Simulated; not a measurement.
# La4TaO: a trial structure relaxed, part 2 of 2

Where does this trial cell of La4TaO go when cell and atoms are let free?

DFT PBE, scalar-relativistic, plane waves, PAW. The steps go on from the part before.

## Step 4: Relaxation on the finer mesh

input.yaml reads:

```yaml
crystal:
  lattice:
    - [0.0, 4.38367405, 4.38367405]
    - [4.38367405, 0.0, 4.38367405]
    - [4.38367405, 4.38367405, 0.0]
  atoms:
    - { symbol: La, position: [0.87513903, 0.37495366, 0.37495366] }
    - { symbol: La, position: [0.37495366, 0.37495366, 0.37495366] }
    - { symbol: La, position: [0.37495366, 0.87513903, 0.37495366] }
    - { symbol: La, position: [0.37495366, 0.37495366, 0.87513903] }
    - { symbol: Ta, position: [0.0, 0.0, 0.0] }
    - { symbol: O, position: [0.75, 0.75, 0.75] }
basis:
  ecutwfc: 420
kpoints:
  mp_grid: { grid: [8, 8, 8] }
hamiltonian:
  xc: pbe
scf:
  occupations: { method: gaussian, width: 0.1 }
output:
  forces: true
  stress: true
  eigenvalues: true
  write_density: true
  write_potential: true
  elf: true
  volumetric_format: npy
relax:
  adjacent_minimum: "off"
  f_tol: 0.01
  max_steps: 80
  cell: { stress_tol: 0.05 }
```

Started as:

```bash
> dft run input.yaml --threads 1 --pin off --max-ram 2560MiB --backend cpu --events-out ev --progress --plain --runs-dir out
```

Standard output:

```text
Warning: RAYON_NUM_THREADS=1 ignored (pool sized by the plan → 1); use --threads N
Engine: dft, aarch64-unknown-linux-gnu
Pseudopotentials: kind: paw
Pseudopotential: La, paw, valence charge 11, recommended cutoff 420 eV (normal), La.paw
Pseudopotential: Ta, paw, valence charge 13, recommended cutoff 420 eV (normal), Ta.paw
Pseudopotential: O, paw, valence charge 6, recommended cutoff 420 eV (normal), O.paw
Functional definition: PBE
  parameter kappa = 0.804
  parameter beta = 0.06672455060314922
  exchange = pbe_x(kappa = kappa, mu = beta*pi^2/3)
  correlation = pbe_c(beta = beta)
Crystal: 6 atoms, lattice volume = 168.479 Å³
Basis set: ecut = 420 eV, 3287 PW (Γ), exchange–correlation on 90×90×90 points (8 copies of the dense FFT grid, shifted against one another)
Bands: 38, of which v1, the nominal top of the filled ones, is band 32 counted from 1 (31 counted from 0)
Symmetry: 24 space group operations
Space group: F-43m (ITA 216), of the structure as read, at distance tolerance 5.5e-5 Å
k-points: 29 of 512 (time reversal used)
Non-local potential: La, projectors of the file, l = 0: 3, l = 1: 2, l = 2: 2, l = 3: 3
Non-local potential: Ta, projectors of the file, l = 0: 3, l = 1: 2, l = 2: 2, l = 3: 1
Non-local potential: O, projectors of the file, l = 0: 2, l = 1: 2, l = 2: 1
PAW form: soft (Blöchl's): semilocal exchange-correlation on the pseudo side does not see the compensation charge
PAW one-centre angular grid: La, 590 points (default); XC on 64 Gauss nodes
PAW one-centre angular grid: Ta, 590 points (default); XC on 64 Gauss nodes
PAW one-centre angular grid: O, 110 points (default); XC on 64 Gauss nodes
Initial density: superposition of atomic densities (neutral atoms: chi_scale 0, normalization atom), corrected by the library's trained network
Initial wavefunctions: pseudopotential atomic-orbital guess
Functional: x = pbe(κ = 0.804, μ = 0.2195149727645171), c = pbe(β = 0.06672455060314922)
SCF iter   1: F=—  HF=-35492.092620 eV  |F-HF|=—  |Δ(HF+E_count)|=         —  Δρ=1.16e-2  dr2=3.75e-1  ethr=1.77e-3  ⟨swp⟩=5.8  Hψ=4801  notcnv=0
preconditioner: auto → Kerker (q_TF=auto, 2.316 Å⁻¹)  [metal: Δε(μ)=0.008 eV  Ē_g=10.243 eV  σ=0.100 eV  W_gap=0.04  n_scr=26 (ndim 8)  ℏωp=19.6 eV  f_vac=0.000  D(μ)=9.15/eV (n_scr^D=88)]
SCF iter   2: F=—  HF=-35492.061738 eV  |F-HF|=—  |Δ(HF+E_count)|=   3.09e-2  Δρ=4.13e-3  dr2=4.24e-2  ethr=5.96e-4  ⟨swp⟩=2.1  Hψ=1612  notcnv=0  defer=1
SCF iter   3: F=—  HF=-35492.058466 eV  |F-HF|=—  |Δ(HF+E_count)|=   3.27e-3  Δρ=1.61e-3  dr2=4.60e-3  ethr=6.73e-5  ⟨swp⟩=2.1  Hψ=1347  notcnv=0  defer=1
SCF iter   4: F=—  HF=-35492.058814 eV  |F-HF|=—  |Δ(HF+E_count)|=   3.48e-4  Δρ=3.32e-4  dr2=2.55e-4  ethr=7.30e-6  ⟨swp⟩=2.2  Hψ=1731  notcnv=0  defer=1
SCF iter   5: F=—  HF=-35492.058901 eV  |F-HF|=—  |Δ(HF+E_count)|=   8.70e-5  Δρ=1.21e-4  dr2=3.61e-5  ethr=4.05e-7  ⟨swp⟩=2.0  Hψ=1863  notcnv=0  defer=1
SCF iter   6: F=—  HF=-35492.058992 eV  |F-HF|=—  |Δ(HF+E_count)|=   9.08e-5  Δρ=3.03e-5  dr2=2.61e-6  ethr=5.73e-8  ⟨swp⟩=2.0  Hψ=1470  notcnv=0  defer=4
SCF iter   7: F=—  HF=-35492.058993 eV  |F-HF|=—  |Δ(HF+E_count)|=   6.25e-7  Δρ=9.29e-6  dr2=2.20e-7  ethr=4.15e-9  ⟨swp⟩=2.0  Hψ=1491  notcnv=0  defer=4
SCF iter   8: F=-35492.058993 eV  HF=-35492.058993 eV  |F-HF|=2.22e-9  |Δ(HF+E_count)|=   8.16e-8  Δρ=2.70e-6  dr2=2.42e-8  ethr=1.59e-10  ⟨swp⟩=13.9  Hψ=8913  notcnv=0
SCF 1 converged in 8 iterations: F = -35492.058993 eV  dr2 = 2.42e-8
relax step   1: F+E_penalty+E_count = -35492.05899267 eV  Δ(F+E_penalty+E_count) = +0.000e0 eV  max|allowed force component| = 1.794e-1 eV/Å  Δτ_max = 0.0000 Å  P = -0.051 GPa  Ω = 168.479 Å³  (8 SCF iters, dr2 threshold 1.00e-7 eV, accepted)
Crystal: 6 atoms, lattice volume = 168.382 Å³
Initial density: handed on by an earlier stage of this run
Initial wavefunctions: those handed on with the density
iter 1 solved again at ethr=7.97e-4 eV; its pass at ethr=3.10e-3 eV (dr2=5.02e-1 eV) is discarded
SCF iter   1: F=—  HF=-35492.170716 eV  |F-HF|=—  |Δ(HF+E_count)|=         —  Δρ=8.21e-3  dr2=5.00e-1  ethr=7.97e-4  ⟨swp⟩=1.0  Hψ=5512  notcnv=0
preconditioner: auto → Kerker (q_TF=auto, 2.316 Å⁻¹)  [metal: Δε(μ)=0.008 eV  Ē_g=10.245 eV  σ=0.100 eV  W_gap=0.05  n_scr=26 (ndim 8)  ℏωp=19.6 eV  f_vac=0.000  D(μ)=7.86/eV (n_scr^D=64)]
SCF iter   2: F=—  HF=-35492.089321 eV  |F-HF|=—  |Δ(HF+E_count)|=   8.14e-2  Δρ=4.18e-3  dr2=1.32e-1  ethr=7.93e-4  ⟨swp⟩=2.1  Hψ=1405  notcnv=0
SCF iter   3: F=—  HF=-35492.063474 eV  |F-HF|=—  |Δ(HF+E_count)|=   2.58e-2  Δρ=7.83e-4  dr2=1.32e-3  ethr=2.10e-4  ⟨swp⟩=2.6  Hψ=1750  notcnv=0
SCF iter   4: F=—  HF=-35492.063422 eV  |F-HF|=—  |Δ(HF+E_count)|=   5.24e-5  Δρ=2.65e-4  dr2=2.16e-4  ethr=2.10e-6  ⟨swp⟩=2.1  Hψ=1755  notcnv=0
SCF iter   5: F=—  HF=-35492.063486 eV  |F-HF|=—  |Δ(HF+E_count)|=   6.47e-5  Δρ=1.16e-4  dr2=7.05e-5  ethr=3.42e-7  ⟨swp⟩=2.0  Hψ=1863  notcnv=0
SCF iter   6: F=—  HF=-35492.063477 eV  |F-HF|=—  |Δ(HF+E_count)|=   9.56e-6  Δρ=4.56e-5  dr2=6.86e-6  ethr=1.12e-7  ⟨swp⟩=2.1  Hψ=1308  notcnv=0
SCF iter   7: F=-35492.063476 eV  HF=-35492.063476 eV  |F-HF|=2.35e-7  |Δ(HF+E_count)|=   4.60e-7  Δρ=1.15e-5  dr2=3.95e-7  ethr=9.52e-10  ⟨swp⟩=12.8  Hψ=10451  notcnv=0
SCF 2 converged in 7 iterations: F = -35492.063476 eV  dr2 = 3.95e-7
relax step   2: F+E_penalty+E_count = -35492.06347624 eV  Δ(F+E_penalty+E_count) = -4.484e-3 eV  max|allowed force component| = 1.548e-1 eV/Å  Δτ_max = 0.0401 Å  P = +0.152 GPa  Ω = 168.382 Å³  energy of the carried Pulay correction = +4.680e-5 eV  (7 SCF iters, dr2 threshold 6.00e-7 eV, accepted)
Crystal: 6 atoms, lattice volume = 168.656 Å³
iter 1 solved again at ethr=1.66e-4 eV; its pass at ethr=3.10e-3 eV (dr2=1.05e-1 eV) is discarded
SCF iter   1: F=—  HF=-35492.096056 eV  |F-HF|=—  |Δ(HF+E_count)|=         —  Δρ=3.89e-3  dr2=1.11e-1  ethr=1.66e-4  ⟨swp⟩=1.2  Hψ=5019  notcnv=0
preconditioner: auto → Kerker (q_TF=auto, 2.315 Å⁻¹)  [metal: Δε(μ)=0.017 eV  Ē_g=10.198 eV  σ=0.100 eV  W_gap=0.09  n_scr=26 (ndim 8)  ℏωp=19.6 eV  f_vac=0.000  D(μ)=8.40/eV (n_scr^D=64)]
SCF iter   2: F=—  HF=-35492.078197 eV  |F-HF|=—  |Δ(HF+E_count)|=   1.79e-2  Δρ=1.96e-3  dr2=2.91e-2  ethr=1.66e-4  ⟨swp⟩=2.0  Hψ=1206  notcnv=0
SCF iter   3: F=—  HF=-35492.072785 eV  |F-HF|=—  |Δ(HF+E_count)|=   5.41e-3  Δρ=3.66e-4  dr2=2.65e-4  ethr=4.62e-5  ⟨swp⟩=2.1  Hψ=1599  notcnv=0
SCF iter   4: F=—  HF=-35492.072861 eV  |F-HF|=—  |Δ(HF+E_count)|=   7.67e-5  Δρ=1.23e-4  dr2=8.28e-5  ethr=4.21e-7  ⟨swp⟩=2.0  Hψ=1810  notcnv=0
SCF iter   5: F=—  HF=-35492.072850 eV  |F-HF|=—  |Δ(HF+E_count)|=   1.16e-5  Δρ=3.89e-5  dr2=9.06e-6  ethr=1.31e-7  ⟨swp⟩=2.0  Hψ=1318  notcnv=0
SCF iter   6: F=—  HF=-35492.072849 eV  |F-HF|=—  |Δ(HF+E_count)|=   6.39e-7  Δρ=1.49e-5  dr2=8.54e-7  ethr=1.44e-8  ⟨swp⟩=2.1  Hψ=1650  notcnv=0
SCF iter   7: F=-35492.072849 eV  HF=-35492.072849 eV  |F-HF|=5.46e-8  |Δ(HF+E_count)|=   4.15e-8  Δρ=4.27e-6  dr2=8.86e-8  ethr=9.52e-10  ⟨swp⟩=13.9  Hψ=9618  notcnv=0
SCF 3 converged in 7 iterations: F = -35492.072849 eV  dr2 = 8.86e-8
relax step   3: F+E_penalty+E_count = -35492.07284903 eV  Δ(F+E_penalty+E_count) = -9.373e-3 eV  max|allowed force component| = 5.818e-3 eV/Å  Δτ_max = 0.0184 Å  P = -0.028 GPa  Ω = 168.656 Å³  energy of the carried Pulay correction = -8.613e-5 eV  (7 SCF iters, dr2 threshold 6.00e-7 eV, accepted)
Initial wavefunctions: pseudopotential atomic-orbital guess (no wavefunctions were taken with the density)
iter 1 solved again at ethr=1.00e-6 eV; its pass at ethr=3.10e-3 eV (dr2=6.31e-4 eV) is discarded
SCF iter   1: F=—  HF=-35492.072813 eV  |F-HF|=—  |Δ(HF+E_count)|=         —  Δρ=5.09e-5  dr2=1.98e-7  ethr=1.00e-6  ⟨swp⟩=4.2  Hψ=8307  notcnv=0
eigensolver tolerance schedule: the retry pair's looser diagonalisation over-reported the residual by 3185.26 of it (diagonalisation noise at an unbounded share of the residual, at the tolerance the schedule requests for it); recorded, not acted on — ethr = c·dr2/N_el stays at c = 1.0e-1
preconditioner: auto → Kerker (q_TF=auto, 2.315 Å⁻¹)  [metal: Δε(μ)=0.006 eV  Ē_g=10.206 eV  σ=0.100 eV  W_gap=0.03  n_scr=26 (ndim 8)  ℏωp=19.6 eV  f_vac=0.000  D(μ)=8.33/eV (n_scr^D=64)]
SCF iter   2: F=—  HF=-35492.072930 eV  |F-HF|=—  |Δ(HF+E_count)|=   1.17e-4  Δρ=2.58e-5  dr2=5.79e-8  ethr=3.14e-10  ⟨swp⟩=2.9  Hψ=2688  notcnv=0
SCF iter   3: F=—  HF=-35492.072940 eV  |F-HF|=—  |Δ(HF+E_count)|=   9.99e-6  Δρ=3.97e-6  dr2=9.86e-9  ethr=9.20e-11  ⟨swp⟩=2.1  Hψ=1444  notcnv=0
SCF iter   4: F=—  HF=-35492.072941 eV  |F-HF|=—  |Δ(HF+E_count)|=   2.04e-7  Δρ=7.73e-7  dr2=2.01e-9  ethr=1.57e-11  ⟨swp⟩=1.3  Hψ=1113  notcnv=0
SCF iter   5: F=—  HF=-35492.072941 eV  |F-HF|=—  |Δ(HF+E_count)|=   2.30e-9  Δρ=1.98e-7  dr2=1.18e-10  ethr=3.19e-12  ⟨swp⟩=2.0  Hψ=1351  notcnv=0
SCF iter   6: F=-35492.072941 eV  HF=-35492.072941 eV  |F-HF|=7.28e-12  |Δ(HF+E_count)|=  7.28e-12  Δρ=6.15e-8  dr2=1.07e-11  ethr=1.00e-12  ⟨swp⟩=7.2  Hψ=6087  notcnv=0
SCF 4 converged in 6 iterations: F = -35492.072941 eV  dr2 = 1.07e-11
relax step   4: F+E_penalty+E_count = -35492.07294060 eV  Δ(F+E_penalty+E_count) = -9.157e-5 eV  max|allowed force component| = 5.573e-3 eV/Å  Δτ_max = 0.0000 Å  P = -0.027 GPa  Ω = 168.656 Å³  stress off target by 2.72e-2 GPa  SCF on the basis re-selected at this cell (its energy is not comparable with the rows above)  (6 SCF iters)
basis re-selected at this cell: Δ(F+E_penalty+E_count) = -9.157e-5 eV, ΔP = +0.001 GPa vs the last step (what re-selecting the basis moved, of the pressure what is left beyond the Pulay correction that the steps carried, after the strain that the cell walked since its last selection, with what the two solves' SCF thresholds leave and, on support functions, any second-order correction that the steps lacked; it is no measure of the basis error at this ecutwfc). This SCF's stress stands 2.72e-2 GPa from its target on what of the cell is left free (relax.cell.stress_tol is 5.00e-2 GPa) and its largest allowed force component is 5.57e-3 eV/Å (relax.f_tol is 1.00e-2 eV/Å): within both
SCF converged after 6 iterations
Free energy (F): -35492.072941 eV
Harris-Foulkes:  -35492.072941 eV  (|F-HF|=7.28e-12)
Internal energy: -35492.031305 eV  (E = F + TS)
E sigma→0 (E₀):  -35492.052123 eV
Entropy (-TS):   -0.041636 eV (-6.939 meV/atom)
Fermi energy:    11.576755 eV
--- Per-component energies (eV) ---
  E_band       = -322.609200
  E_kinetic    = 1319.662644
  E_local      = -2512.071417  (includes V_loc(G=0)·N_el)
  E_nonlocal   = 445.591161
  E_hartree    = 855.997947
  E_xc         = -850.525343
  E_vxc        = -890.179116  (∫ρ·V_xc dr)
  E_paw        = -30218.386600  (= ΣΔE_a)
  E_vpaw       = -397.610779  (= ΣTr[D̂ρ^β])
  E_aug_tail   = 0.002354  (compensation charges beyond the density's cutoff)
  E_ewald      = -4532.302050
  E_smearing   = -0.041636  (= −TS)
  E_closure    = 0.000000  (closes the sum)
  Σ components = -35492.072941   (vs F -35492.072941, Δ=0.00e0)
--- Forces (eV/Å), atoms counted from 1 ---
  atom   1  La    -0.00557272     0.00557272     0.00557272
  atom   2  La    -0.00557272    -0.00557272    -0.00557272
  atom   3  La     0.00557272    -0.00557272     0.00557272
  atom   4  La     0.00557272     0.00557272    -0.00557272
  atom   5  Ta    -0.00000000     0.00000000     0.00000000
  atom   6  O      0.00000000     0.00000000     0.00000000
  max |Σ_I F_I| component: 1.50e-17 eV/Å
--- Stress (GPa, compression-positive) ---
       -0.027158      -0.000000      -0.000000
       -0.000000      -0.027158       0.000000
       -0.000000       0.000000      -0.027158
  P = ⅓ Tr σ = -0.0272 GPa (-0.272 kbar)
--- Band table (eV; the first three rows and the last of 29) ---
  k-point 0: bands = ["-56.6420", "-23.0673", "-23.0673", "-23.0673", "-21.4740", "-20.5383", "-20.5383", "-20.5383", "-7.7508", "-5.8799", "-5.8799", "-5.8799", "-5.2040", "-5.2040", "-4.2596", "-3.4621", "-3.4621", "-3.4621", "-3.0083", "-3.0083", "-3.0083", "7.8793", "9.0565", "9.2187", "9.2187", "9.2187", "10.1933", "10.1933", "10.1933", "11.1998", "11.1998", "11.7454", "11.7454", "11.7454", "12.3723", "12.3723", "12.6993", "12.6993"]
  k-point 1: bands = ["-56.6420", "-23.0676", "-23.0673", "-23.0673", "-21.4507", "-20.5687", "-20.5387", "-20.5387", "-7.6599", "-5.8581", "-5.8351", "-5.8351", "-5.1819", "-5.1819", "-4.2584", "-3.5408", "-3.5408", "-3.4617", "-3.2032", "-3.0329", "-3.0329", "7.9280", "9.0820", "9.2818", "9.2818", "9.5100", "10.2715", "10.2962", "10.2962", "11.2537", "11.2537", "11.5714", "11.6950", "11.6950", "12.4222", "12.4222", "12.5200", "12.6878"]
  k-point 2: bands = ["-56.6420", "-23.0682", "-23.0674", "-23.0674", "-21.3867", "-20.6495", "-20.5396", "-20.5396", "-7.4246", "-5.7696", "-5.7279", "-5.7279", "-5.0953", "-5.0953", "-4.2638", "-3.7837", "-3.7837", "-3.7065", "-3.4609", "-3.0696", "-3.0696", "8.0622", "9.2869", "9.4435", "9.4435", "10.0693", "10.3209", "10.5304", "10.5304", "11.2584", "11.2584", "11.4461", "11.7802", "11.7802", "12.2420", "12.3994", "12.3994", "12.7674"]
  k-point 28: bands = ["-56.6420", "-23.0687", "-23.0678", "-23.0678", "-21.0804", "-20.9919", "-20.5437", "-20.5430", "-6.3007", "-6.1503", "-5.3513", "-5.3148", "-4.8240", "-4.6874", "-4.6440", "-4.6044", "-4.1939", "-3.8926", "-3.8918", "-3.4707", "-3.4651", "8.9463", "9.4210", "9.7059", "9.9753", "10.6677", "10.7907", "10.8606", "11.0867", "11.2304", "11.3947", "11.5513", "11.7628", "11.9329", "12.2755", "12.6626", "12.8672", "12.8842"]
--- Relaxed structure (3 steps of the walk, 3 accepted, 1 SCFs on fresh bases) ---
  F+E_penalty+E_count = -35492.07294060 eV   max|allowed force component| = 5.573e-3 eV/Å   (the final SCF, on the basis selected at the relaxed cell)
  cell:  # Å, volume = 168.6565 Å³
    - [-2.420301715625405e-34, 4.385216190747124, 4.385216190747124]
    - [4.385216190747124, 3.834267454753931e-33, 4.385216190747124]
    - [4.385216190747124, 4.385216190747124, 3.490329842533478e-33]
  atoms:
    - { symbol: La, position: [0.8794117228992073, 0.3735294257002644, 0.3735294257002644] }
    - { symbol: La, position: [0.3735294257002644, 0.3735294257002644, 0.3735294257002644] }
    - { symbol: La, position: [0.3735294257002644, 0.8794117228992073, 0.3735294257002644] }
    - { symbol: La, position: [0.3735294257002644, 0.3735294257002644, 0.8794117228992073] }
    - { symbol: Ta, position: [-1.1993523927056597e-17, -1.1333984517803602e-17, -1.1136122695027707e-17] }
    - { symbol: O, position: [0.7500000000000001, 0.7500000000000001, 0.7500000000000001] }
```

It took 77 s on 1 thread of Arm Neoverse V2, shared host; peak memory 0.5 GiB.

The steps of the relaxation:

| step | energy from step 1 (eV/cell) | largest force component (eV/Å) | pressure (GPa) | volume (Å³) |
| --- | --- | --- | --- | --- |
| 1 | 0.0000 | 0.1794 | -0.05 | 168.48 |
| 2 | -0.0045 | 0.1548 | 0.15 | 168.38 |
| 3 | -0.0139 | 0.0058 | -0.03 | 168.66 |
| 4 | -0.0139 | 0.0056 | -0.03 | 168.66 |

Step 1 is the start. Step 4 repeats the geometry before it on a plane-wave basis chosen anew for that cell, so its energy need not be comparable with the rows above.

Lengths and angles in the start's conventional setting:

|  | before | after | change |
| --- | --- | --- | --- |
| a (Å) | 8.767 | 8.770 | 0.0 % |
| b (Å) | 8.767 | 8.770 | 0.0 % |
| c (Å) | 8.767 | 8.770 | 0.0 % |
| volume (Å³/atom) | 28.08 | 28.11 | +0.1 % |
| shortest distance (Å) | 3.099 | 3.064 | -1.1 % |
| space group (0.01 Å) | F-43m | F-43m | same |

The run keeps the 24 symmetry operations of the start, so it could not have lowered the symmetry.

The maps below are laid out on this run's own conventional cell (a, b, c = 8.770, 8.770, 8.770 Å).

Density in a lattice plane of the grid's cell (edges 8.77 and 8.77 Å, at 0.126 of the third edge), which holds La.

Ten even steps from '0' (0.05 e/Å³) to '9' (1.60 e/Å³):
```
110000158985100000000001
000001389898300000000000
000001389898200000000000
000111259985100000000000
012331113321000000000000
158995211100000000000000
289898310000000000000000
389898310000000000000000
158985100001110000000000
112321000001210000012321
100000000001110000158985
300000000000000001389898
200000000000000001389898
100000000000000111259985
000000000000012331113321
000000000000158995211100
000000000000289898310000
000000000000389898310000
110000000000158985100001
210000012321112321000001
```
Columns run along the first of these edges and rows up along the second, over one cell in 24 and 20 even steps from the bottom left corner. Atoms in the plane (fractional): La at (0.37, 0.87), La at (0.87, 0.37), La at (0.13, 0.63), La at (0.63, 0.13).

ELF in the same plane.

Ten even steps from ' ' (0.05) to '@' (0.84):
```
::::--++==::--%%@@@@@@%%--......      ......  ..
::==**##++--**@@==  ==@@##::..                ..
--++****++--**@@==  ++@@##..      ......      ..
::::::--::..--%%@@%%@@@@==      ..--==--..    ..
..--**##**--..--**##**--..      ::==++==::      
==@@@@%%@@%%--..::--::::::..    ..--==--..      
##@@++  ==@@**--++****++--..      ......      ..
##@@==  ==@@**--++##**==::..                ..::
--%%@@@@@@%%--::==++--::::..  ......      ......
..::**####--....----::--==--::----....--####**::
--......      ......  ..::::--++==::--%%@@@@@@%%
##::..                ..::==**##++--**@@==  ==@@
##..      ......      ..--++****++--**@@==  ++@@
==      ..--==--..    ..::::::--::..--%%@@%%@@@@
..      ::==++==::      ..--**##**--..--**##**--
::..    ..--==--..      ==@@@@%%@@%%--..::--::::
--..      ......      ..##@@++  ==@@**--++****++
::..                ..::##@@==  ==@@**--++##**==
::..  ......      ......--%%@@@@@@%%--::==++--::
==--::----....--####**::..::**####--....----::--
```
Columns run along the first of these edges and rows up along the second, over one cell in 24 and 20 even steps from the bottom left corner. Atoms in the plane (fractional): La at (0.37, 0.87), La at (0.87, 0.37), La at (0.13, 0.63), La at (0.63, 0.13).

Both are smooth fields of the valence electrons: close to the nuclei they are not physical.

Maxima of ELF outside the ion cores: 0.83 in the shell around O, 0.6 Å from O; 0.67 between the atoms, 1.9 Å from Ta.

## Step 5: Summary of results

The summary covers parts 1 to 2.

| quantity | value |
| --- | --- |
| symmetry at the end (tolerance 0.05 Å) | space group F-43m (No. 216) |
| conventional cell | a = 8.770 Å, b = 8.770 Å, c = 8.770 Å, α = 90.00°, β = 90.00°, γ = 90.00° |
| volume | 28.11 Å³/atom |
| energy over the elements (uncorrected; H, N, O, F and Cl as molecules) | +0.92 eV/atom |
| gap on the mesh | none (metal) |

**Reading.** The space group F-43m (No. 216) is kept, at nearly the size of the first guess. With a positive formation energy it can't be a ground state. No finished test with a distortion of lower symmetry is shown, so the end may be a saddle point. The runs treat La, Ta without spin-orbit coupling. A spin-polarised run here lost its starting moments, which speaks against magnetism, though one start doesn't rule it out. Other magnetic orders were not searched.
